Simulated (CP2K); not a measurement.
**SnNH4F (SMILES [NH2][SnH2][F]) at GFN1-xTB**

What is the vertical ionisation energy of SnNH4F at GFN1-xTB? 

The results are computed with CP2K 2026.2.

9 further runs of the same task are left out: 3 that didn't finish, 6 set aside as unsound or not needed.

## (1) Starting point

The species is SnNH4F (7 atoms), meant as a singlet with charge 0. As SMILES, `[NH2][SnH2][F]`. The shape is that of a PBE0-D4/def2-TZVP optimisation. This is one conformer, not always the lowest.

Bond lengths: N1–Sn2 1.995 Å, Sn2–F3 1.926 Å, N1–H4 1.008 Å, N1–H5 1.008 Å, Sn2–H6 1.699 Å, Sn2–H7 1.699 Å. Angles: N1–Sn2–F3 105.2°, N1–Sn2–H6 111.6°, N1–Sn2–H7 111.8°, F3–Sn2–H6 103.8°, F3–Sn2–H7 103.8°, Sn2–N1–H4 117.7°, Sn2–N1–H5 117.8°, H6–Sn2–H7 119.0°, H4–N1–H5 110.3°.

## (2) A single-point energy at GFN1-xTB

The input, molecule.xyz:

```xyz
7

N     -0.824600     0.088300    -0.943000
Sn     0.497700    -0.065100     0.542900
F      0.233900    -1.827500     1.272400
H     -1.584200     0.741400    -0.829600
H     -0.469500     0.125500    -1.885700
H      0.113100     0.971100     1.833800
H      2.094900    -0.101800    -0.036600
```

The input, molecule.inp:

```
&GLOBAL
  PROJECT molecule
  RUN_TYPE ENERGY
  PRINT_LEVEL MEDIUM
&END

&FORCE_EVAL
  METHOD QUICKSTEP
  &DFT
    CHARGE 0
    MULTIPLICITY 1
    &QS
      METHOD XTB
      EPS_DEFAULT 1.0E-10
      &XTB
        GFN_TYPE 1
        CHECK_ATOMIC_CHARGES F
      &END
    &END
    &POISSON
      PERIODIC NONE
      POISSON_SOLVER ANALYTIC
    &END
    &SCF
      SCF_GUESS ATOMIC
      EPS_SCF 1.0E-06
      MAX_SCF 80
      ADDED_MOS 4
      &DIAGONALIZATION
        ALGORITHM STANDARD
      &END
      &MIXING
        METHOD BROYDEN_MIXING
        ALPHA 0.4
        NBUFFER 8
      &END
      &SMEAR ON
        METHOD FERMI_DIRAC
        ELECTRONIC_TEMPERATURE [K] 300
      &END
    &END
    &PRINT
      &MOMENTS
        PERIODIC F
        REFERENCE COM
        MAX_MOMENT 1
      &END
      &MO ON
        ENERGIES T
        OCCUPATION_NUMBERS T
        NDIGITS 6
        &EACH
          QS_SCF 0
        &END
        ADD_LAST NUMERIC
      &END
      &HIRSHFELD OFF
      &END
    &END
  &END
  &SUBSYS
    &CELL
      ABC [angstrom] 13.7 12.8 13.7
      PERIODIC NONE
    &END
    &TOPOLOGY
      COORD_FILE_NAME molecule.xyz
      COORD_FILE_FORMAT XYZ
      &CENTER_COORDINATES
      &END
    &END
  &END
&END
```

Run with:

```sh
$ OMP_NUM_THREADS=1 cp2k.psmp -i molecule.inp > molecule.out 2>&1
```

The log of the run:

```text
CP2K| version string:                                       CP2K version 2026.2
[...]
 GLOBAL| Method name                                                        CP2K
[...]
 GLOBAL| Run type                                                         ENERGY
[...]
                             - Atoms:                                          7
[...]
                             - Spherical basis functions:                     25
[...]
 Number of electrons:                                                         20
[...]
     1 NoMix/Diag. 0.40E+00    0.0     0.62214485       -12.8676280788 -1.29E+01
[...]
    34 Broy./Diag. 0.40E+00    0.0     0.00000060       -12.9830973168 -2.29E-07
  *** SCF run converged in    34 steps ***
[...]
  Fermi energy:                                                -0.26307655496109
[...]
 TB_DIPOLE| Moment [Debye]          0.98603093       3.70547673      -1.08418795
 TB_DIPOLE| Derivative [a.u.]       0.00000000       0.00000000       0.00000000
[...]
 ENERGY| Total FORCE_EVAL ( QS ) energy [hartree]            -12.983097316836616
[...]
```

It took 0.38 s on 1 thread of Arm Neoverse V1, shared host.

## (3) The doublet cation at the same level

molecule.xyz is that of step 2.

The input, gas.inp:

```
&GLOBAL
  PROJECT_NAME gas
  RUN_TYPE ENERGY
  PRINT_LEVEL MEDIUM
&END GLOBAL

&FORCE_EVAL
  METHOD QS
  &DFT
    CHARGE 1
    MULTIPLICITY 2
    LSD T
    &QS
      METHOD XTB
      EPS_DEFAULT 1.0E-10
      &XTB
        GFN_TYPE 1
        CHECK_ATOMIC_CHARGES F
      &END XTB
    &END QS
    &POISSON
      PERIODIC NONE
      POISSON_SOLVER ANALYTIC
    &END POISSON
    # self-consistent field
    &SCF
      SCF_GUESS ATOMIC
      EPS_SCF 1.0E-06
      MAX_SCF 40
      &OT
        MINIMIZER CG
        PRECONDITIONER FULL_SINGLE_INVERSE
      &END OT
      &OUTER_SCF
        EPS_SCF 1.0E-06
        MAX_SCF 10
      &END OUTER_SCF
    &END SCF
    &PRINT
      &MOMENTS
        PERIODIC F
        REFERENCE COM
        MAX_MOMENT 1
      &END MOMENTS
      &MO_CUBES
        NLUMO 3
        NHOMO -1
        WRITE_CUBE F
      &END MO_CUBES
      &HIRSHFELD OFF
      &END HIRSHFELD
    &END PRINT
  &END DFT
  # atoms, cell and kinds
  &SUBSYS
    &CELL
      ABC 13.7 12.8 13.7
      PERIODIC NONE
    &END CELL
    &TOPOLOGY
      COORD_FILE_NAME molecule.xyz
      COORD_FILE_FORMAT XYZ
      &CENTER_COORDINATES
      &END CENTER_COORDINATES
    &END TOPOLOGY
  &END SUBSYS
&END FORCE_EVAL
```

Run with:

```sh
$ OMP_NUM_THREADS=1 cp2k.psmp gas.inp > gas.out
```

The log of the run:

```text
CP2K| version string:                                       CP2K version 2026.2
[...]
 GLOBAL| Method name                                                        CP2K
[...]
 GLOBAL| Run type                                                         ENERGY
[...]
                             - Atoms:                                          7
[...]
                             - Spherical basis functions:                     25
[...]
 Number of electrons:                                                         10
[...]
     1 OT CG       0.80E-01    0.0     0.06678692       -12.1900075982 -1.22E+01
[...]
    21 OT CG       0.23E+00    0.0     0.00000068       -12.4222800578 -6.08E-11
  *** SCF run converged in    21 steps ***
[...]
 TB_DIPOLE| Moment [Debye]         -0.74119341       4.70087686      -3.51242987
 TB_DIPOLE| Derivative [a.u.]       0.00000000       0.00000000       0.00000000
[...]
 ENERGY| Total FORCE_EVAL ( QS ) energy [hartree]            -12.422280057765541
[...]
```

Run time: 1.5 s. Hardware: 1 thread of Arm Neoverse V1, shared host.

## (4) What came out

At GFN1-xTB:

| quantity | value |
| --- | --- |
| singlet SnNH4F: total energy | -12.98310 Eh |
| singlet SnNH4F: dipole moment (from atomic charges alone) | 3.98 D |
| singlet SnNH4F: HOMO energy | -11.23 eV |
| singlet SnNH4F: LUMO energy | -6.26 eV |
| singlet SnNH4F: HOMO–LUMO gap | 4.97 eV |
| singlet SnNH4F: dispersion energy | -3.92 kJ/mol |
| doublet cation: total energy | -12.42228 Eh |
| doublet cation: HOMO energy (highest over α and β) | -19.09 eV |
| doublet cation: dispersion energy | -3.92 kJ/mol |
| vertical ionisation energy (to the doublet cation) | 15.261 eV |

What this shows: The vertical ionisation energy comes to 15.26 eV (1472 kJ/mol). No empirical shift is applied, and without it xTB methods put this difference several eV too high. The dipole (singlet SnNH4F) comes from point charges on the atoms alone, without atomic dipoles, so it is partial.
